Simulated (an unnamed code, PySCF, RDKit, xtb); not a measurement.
# Isomers of HfCNCl3O, a sample narrowed down, part 2 of 2

Which of a sample of isomers of HfCNCl3O is the most stable in the gas at 298.15 K, and what are its properties? The sample is small against all isomers, and the most stable one of this formula need not be in it. One structure proposed beforehand is put among the starts (marked given), to see whether the search confirms or beats it.

xtb, the unnamed code and PySCF; isolated molecules. Earlier steps stand in the parts before.

## (12) Free energies and the winner

Energies in kcal/mol from c105; G adds the thermal terms to the CCSD(T)/def2-SVP + MP2/def2-TZVPP - MP2/def2-SVP energy. The columns left of the relaxed level are at the tight-binding geometries.

```csv
label,SMILES,spin,r2SCAN-D4/def2-SVP,PBE0-D4/def2-SVP,HF/def2-SVP,MP2/def2-SVP,CCSD(T)/def2-SVP + MP2/def2-TZVPP - MP2/def2-SVP,G,share at equilibrium,T1
c105,O=C=[N][Hf]([Cl])([Cl])[Cl],singlet,0.0,0.0,0.0,0.0,0.0,0.0,100.0 %,0.017
c837,O=C=[N][Hf]([Cl])([Cl])[Cl],triplet,107.3,97.2,93.5,109.6,105.9,104.7,< 0.1 %,0.018
```

Lowest found: c105, `O=C=[N][Hf]([Cl])([Cl])[Cl]`, a singlet. Bond lengths: Cl2–Hf5 2.333 Å, Cl3–Hf5 2.333 Å, Cl4–Hf5 2.333 Å, C1–N6 1.212 Å, Hf5–N6 2.005 Å, C1–O7 1.161 Å. Angles: Cl2–Hf5–Cl3 110.3°, Cl2–Hf5–Cl4 110.3°, Cl2–Hf5–N6 108.6°, Cl3–Hf5–Cl4 110.4°, Cl3–Hf5–N6 108.6°, Cl4–Hf5–N6 108.6°, C1–N6–Hf5 179.7°, N6–C1–O7 180.0°.

```xyz
7

C     0.5254   -2.0996    0.0212
Cl   -0.7048    1.6979    2.1773
Cl   -2.1455    1.3045   -1.3507
Cl    1.5436    2.2257   -0.8789
Hf   -0.2564    1.0213   -0.0104
N     0.2274   -0.9244    0.0091
O     0.8104   -3.2254    0.0326
```

## (13) Density, orbitals and dipole (PBE0/def2-SVPD)

Input file input.yaml:

```yaml
crystal:
  periodic: [false, false, false]
  atoms:
    - {symbol: C, position_ang: [0.525375, -2.099553, 0.021160]}
    - {symbol: Cl, position_ang: [-0.704843, 1.697905, 2.177268]}
    - {symbol: Cl, position_ang: [-2.145520, 1.304539, -1.350708]}
    - {symbol: Cl, position_ang: [1.543619, 2.225651, -0.878948]}
    - {symbol: Hf, position_ang: [-0.256436, 1.021307, -0.010448]}
    - {symbol: "N", position_ang: [0.227434, -0.924449, 0.009084]}
    - {symbol: O, position_ang: [0.810360, -3.225400, 0.032582]}
basis:
  gaussian:
    orbitals: def2-SVPD
hamiltonian:
  xc: {name: PBE0}
output:
  forces: true
  orbitals: {seedname: orbitals}
```

Launch:

```bash
$ dft run input.yaml --threads 2 --pin off --max-ram 6090MiB --events-out events.jsonl --progress --plain --runs-dir runs
```

Log (excerpt; [...] marks lines left out):

```text
Warning: RAYON_NUM_THREADS=2 ignored (pool sized by the plan → 2); use --threads N
Functional definition: PBE0
  name "PBE0"
[...]
1676 factors; integrals over basis functions are off by at most 1.0e-3 eV
[...]
mean field -43424.86153241 eV, -1595.8342268879 hartree, gradient 5.7e-5 eV, S^2 0.000000; 0 other end points of the search recorded, 0 dependent functions left out
[...]
reference -43424.86158020 eV, -1595.8342286442 hartree; 42, 42 occupied and 137, 137 virtual orbitals, 1676 factors
Total energy: -43424.86158020 eV, -1595.8342286442 hartree
Atom 0 at     0.525375    -2.099553     0.021160 Å, force    -0.054723     0.204434    -0.003055 eV/Å
Atom 1 at    -0.704843     1.697905     2.177268 Å, force    -0.023672     0.037427     0.111337 eV/Å
Atom 2 at    -2.145520     1.304539    -1.350708 Å, force    -0.096997     0.017244    -0.068287 eV/Å
Atom 3 at     1.543619     2.225651    -0.878948 Å, force     0.090856     0.064662    -0.044321 eV/Å
Atom 4 at    -0.256436     1.021307    -0.010448 Å, force     0.009759    -0.040664     0.000446 eV/Å
Atom 5 at     0.227434    -0.924449     0.009084 Å, force     0.049902    -0.187203     0.002443 eV/Å
Atom 6 at     0.810360    -3.225400     0.032582 Å, force     0.024876    -0.095899     0.001437 eV/Å
Dipole moment:    -0.007216     0.027117    -0.000389 e Å
```

It took 6 s on 2 threads of Intel Xeon 6975P-C (Granite Rapids), shared host; peak memory 0.6 GiB.

## (14) Electronic excitations (TD-PBE0/def2-SVPD)

An in-house driver calls PySCF's response routines at TD-PBE0/def2-SVPD; it has no typed input.

Log:

```text
coarse grid: 43272 points
cycle   1  E = -1595.5520345304  dE = -1.184e+01  |g| = 1.039e+00  |ddm| = 8.910e+00
cycle   2  E = -1595.0975641578  dE =  4.545e-01  |g| = 1.693e+00  |ddm| = 3.468e+00
cycle   3  E = -1595.8112514660  dE = -7.137e-01  |g| = 3.295e-01  |ddm| = 2.383e+00
cycle   4  E = -1595.8271589913  dE = -1.591e-02  |g| = 1.856e-01  |ddm| = 3.896e-01
cycle   5  E = -1595.8338876066  dE = -6.729e-03  |g| = 3.934e-02  |ddm| = 1.797e-01
cycle   6  E = -1595.8341428464  dE = -2.552e-04  |g| = 1.980e-02  |ddm| = 5.604e-02
cycle   7  E = -1595.8342410420  dE = -9.820e-05  |g| = 1.824e-03  |ddm| = 2.597e-02
cycle   8  E = -1595.8342418339  dE = -7.919e-07  |g| = 7.028e-04  |ddm| = 3.577e-03
final grid: 84024 points
cycle   9  E = -1595.8342299311  dE =  1.971e-07  |g| = 1.135e-03  |ddm| = 3.211e-03
cycle  10  E = -1595.8342287992  dE =  1.132e-06  |g| = 2.309e-03  |ddm| = 4.260e-03
cycle  11  E = -1595.8342302892  dE = -1.490e-06  |g| = 3.141e-04  |ddm| = 2.859e-03
cycle  12  E = -1595.8342303104  dE = -2.119e-08  |g| = 5.784e-05  |ddm| = 2.878e-04
cycle  13  E = -1595.8342303111  dE = -7.772e-10  |g| = 7.993e-06  |ddm| = 7.428e-05
converged SCF energy = -1595.8342303111

Static polarisability (au): isotropic 104.739, principal 94.550 94.565 125.102

Singlet excitations
state   eV       nm        f      main configurations
  1   5.5809    222.2   0.00000   H->L 0.45, H-1->L+1 0.44
  2   5.6440    219.7   0.00496   H->L+1 0.46, H-1->L 0.46
  3   5.6441    219.7   0.00499   H-1->L+1 0.46, H->L 0.45
  4   6.0350    205.4   0.00898   H-2->L 0.86
  5   6.0356    205.4   0.00898   H-2->L+1 0.86
  6   6.1578    201.3   0.09136   H-1->L 0.27, H->L+1 0.27, H-3->L 0.12
  7   6.2937    197.0   0.00000   H-4->L 0.30, H-3->L+1 0.30, H->L+3 0.10
  8   6.3653    194.8   0.01016   H-5->L 0.22, H-4->L 0.13, H-3->L+1 0.13

Triplet excitations (Tamm-Dancoff, eV): 5.2491 5.3897 5.3900
```

The roots found:

```csv
excited state,energy (eV),strength
1,5.581,0.0000
2,5.644,0.0050
3,5.644,0.0050
4,6.035,0.0090
5,6.036,0.0090
6,6.158,0.0914
7,6.294,0.0000
8,6.365,0.0102
```

## (15) The cation at the same geometry (PBE0/def2-SVPD)

Changes to input.yaml since step 13:

```diff
@@ -8,3 +8,3 @@
     - {symbol: Hf, position_ang: [-0.256436, 1.021307, -0.010448]}
-    - {symbol: "N", position_ang: [0.227434, -0.924449, 0.009084]}
+    - {symbol: N, position_ang: [0.227434, -0.924449, 0.009084]}
     - {symbol: O, position_ang: [0.810360, -3.225400, 0.032582]}
@@ -13,6 +13,7 @@
     orbitals: def2-SVPD
+total_charge: 1
+magnetization:
+  spin_polarized: true
+  initial_magnetization: 1
 hamiltonian:
-  xc: {name: PBE0}
-output:
-  forces: true
-  orbitals: {seedname: orbitals}
+  xc: pbe0
```

Launch:

```bash
$ dft run input.yaml --threads 2 --pin off --max-ram 6090MiB --events-out events.jsonl --progress --plain --runs-dir runs
```

Log (excerpt; [...] marks lines left out):

```text
Warning: RAYON_NUM_THREADS=2 ignored (pool sized by the plan → 2); use --threads N
[... 2 set-up lines as earlier in the session ...]
[...]
1676 factors; integrals over basis functions are off by at most 1.0e-3 eV
[...]
mean field -43413.59577788 eV, -1595.4202180450 hartree, gradient 2.0e-6 eV, S^2 0.766435; 20 other end points of the search recorded, 0 dependent functions left out
reference -43413.59583141 eV, -1595.4202200122 hartree; 42, 41 occupied and 137, 138 virtual orbitals, 1676 factors
Total energy: -43413.59583141 eV, -1595.4202200122 hartree
```

Run time: 6.1 min. Hardware: 2 threads of Intel Xeon 6975P-C (Granite Rapids), shared host; peak memory 1.3 GiB.

Difference from the parent: 11.27 eV.

## (16) The anion at the same geometry (PBE0/def2-SVPD)

Input file input.yaml:

```yaml
crystal:
  periodic: [false, false, false]
  atoms:
    - {symbol: C, position_ang: [0.525375, -2.099553, 0.021160]}
    - {symbol: Cl, position_ang: [-0.704843, 1.697905, 2.177268]}
    - {symbol: Cl, position_ang: [-2.145520, 1.304539, -1.350708]}
    - {symbol: Cl, position_ang: [1.543619, 2.225651, -0.878948]}
    - {symbol: Hf, position_ang: [-0.256436, 1.021307, -0.010448]}
    - {symbol: "N", position_ang: [0.227434, -0.924449, 0.009084]}
    - {symbol: O, position_ang: [0.810360, -3.225400, 0.032582]}
basis:
  gaussian: {orbitals: def2-SVPD}
total_charge: -1
magnetization: {spin_polarized: true, initial_magnetization: 1}
hamiltonian: {xc: {name: PBE0}}
scf: {lower_state_search: "off"}
```

Launch:

```bash
$ dft run input.yaml --threads 2 --pin off --max-ram 6090MiB --events-out events.jsonl --progress --plain --runs-dir runs
```

Log (excerpt; [...] marks lines left out):

```text
Warning: RAYON_NUM_THREADS=2 ignored (pool sized by the plan → 2); use --threads N
[... 2 set-up lines as earlier in the session ...]
[...]
1676 factors; integrals over basis functions are off by at most 1.0e-3 eV
[...]
mean field -43425.63203002 eV, -1595.8625421527 hartree, gradient 2.9e-6 eV, S^2 0.754387; 0 other end points of the search recorded, 0 dependent functions left out
reference -43425.63207149 eV, -1595.8625436766 hartree; 43, 42 occupied and 136, 137 virtual orbitals, 1676 factors
Total energy: -43425.63207149 eV, -1595.8625436766 hartree
Checks for a lower state left out: stability, starts, cluster_reference, orbital_swaps, neighbouring_geometries, increment
```

Run time: 11 s. Hardware: 2 threads of Intel Xeon 6975P-C (Granite Rapids), shared host; peak memory 0.82 GiB.

Parent less the species with the added electron: 0.77 eV.

## (17) The triplet at the same geometry (PBE0/def2-SVPD)

Input file input.yaml:

```yaml
crystal:
  periodic: [false, false, false]
  atoms:
    - {symbol: C, position_ang: [0.525375, -2.099553, 0.021160]}
    - {symbol: Cl, position_ang: [-0.704843, 1.697905, 2.177268]}
    - {symbol: Cl, position_ang: [-2.145520, 1.304539, -1.350708]}
    - {symbol: Cl, position_ang: [1.543619, 2.225651, -0.878948]}
    - {symbol: Hf, position_ang: [-0.256436, 1.021307, -0.010448]}
    - {symbol: N, position_ang: [0.227434, -0.924449, 0.009084]}
    - {symbol: O, position_ang: [0.810360, -3.225400, 0.032582]}
basis:
  gaussian: {orbitals: def2-SVPD}
magnetization: {spin_polarized: true, initial_magnetization: 2}
hamiltonian: {xc: pbe0}
```

Launch:

```bash
$ dft run input.yaml --threads 2 --pin off --max-ram 6090MiB --events-out events.jsonl --progress --plain --runs-dir runs
```

Log (excerpt; [...] marks lines left out):

```text
Warning: RAYON_NUM_THREADS=2 ignored (pool sized by the plan → 2); use --threads N
[... 2 set-up lines as earlier in the session ...]
[...]
1676 factors; integrals over basis functions are off by at most 1.0e-3 eV
[...]
mean field -43419.44957418 eV, -1595.6353410912 hartree, gradient 1.6e-6 eV, S^2 2.008074; 16 other end points of the search recorded, 0 dependent functions left out
reference -43419.44962161 eV, -1595.6353428340 hartree; 43, 41 occupied and 136, 138 virtual orbitals, 1676 factors
Total energy: -43419.44962161 eV, -1595.6353428340 hartree
```

Run time: 4 min. Hardware: 2 threads of Intel Xeon 6975P-C (Granite Rapids), shared host; peak memory 1.3 GiB.

It lies 5.41 eV above the singlet.

## (18) Summary of results

What follows sums up all 2 parts.

| quantity | value |
| --- | --- |
| lowest structure found | O=C=[N][Hf]([Cl])([Cl])[Cl], singlet |
| next finalist | O=C=[N][Hf]([Cl])([Cl])[Cl], triplet, 104.7 kcal/mol higher in G |
| share at equilibrium, among the finalists | 100.0 % |
| funnel | 8 starts, 2 minima at GFN2-xTB, 2 screening runs, 2 relaxed, 2 ranked |
| dipole moment (PBE0/def2-SVPD) | 0.13 D |
| HOMO energy (PBE0/def2-SVPD) | -9.51 eV |
| LUMO energy (PBE0/def2-SVPD) | -2.41 eV |
| HOMO–LUMO gap (PBE0/def2-SVPD) | 7.09 eV |
| lowest excitation (TD-PBE0/def2-SVPD) | 5.58 eV (f = 0.000) |
| lowest triplet excitation, same level, Tamm-Dancoff | 5.25 eV |
| vertical ionisation energy | 11.27 eV |
| vertical electron affinity | 0.77 eV |
| vertical triplet less singlet | +5.41 eV |

In words: The lowest structure found is `O=C=[N][Hf]([Cl])([Cl])[Cl]`. Spin-orbit coupling, which matters for elements this heavy, is left out. The structure proposed beforehand is the winner. The search is not exhaustive (a finite list of starts, one conformer a finalist), so a lower isomer can't be ruled out. Only 1 drawn pattern was tried, so whole families of isomers are missing, and the result ranks this sample alone.
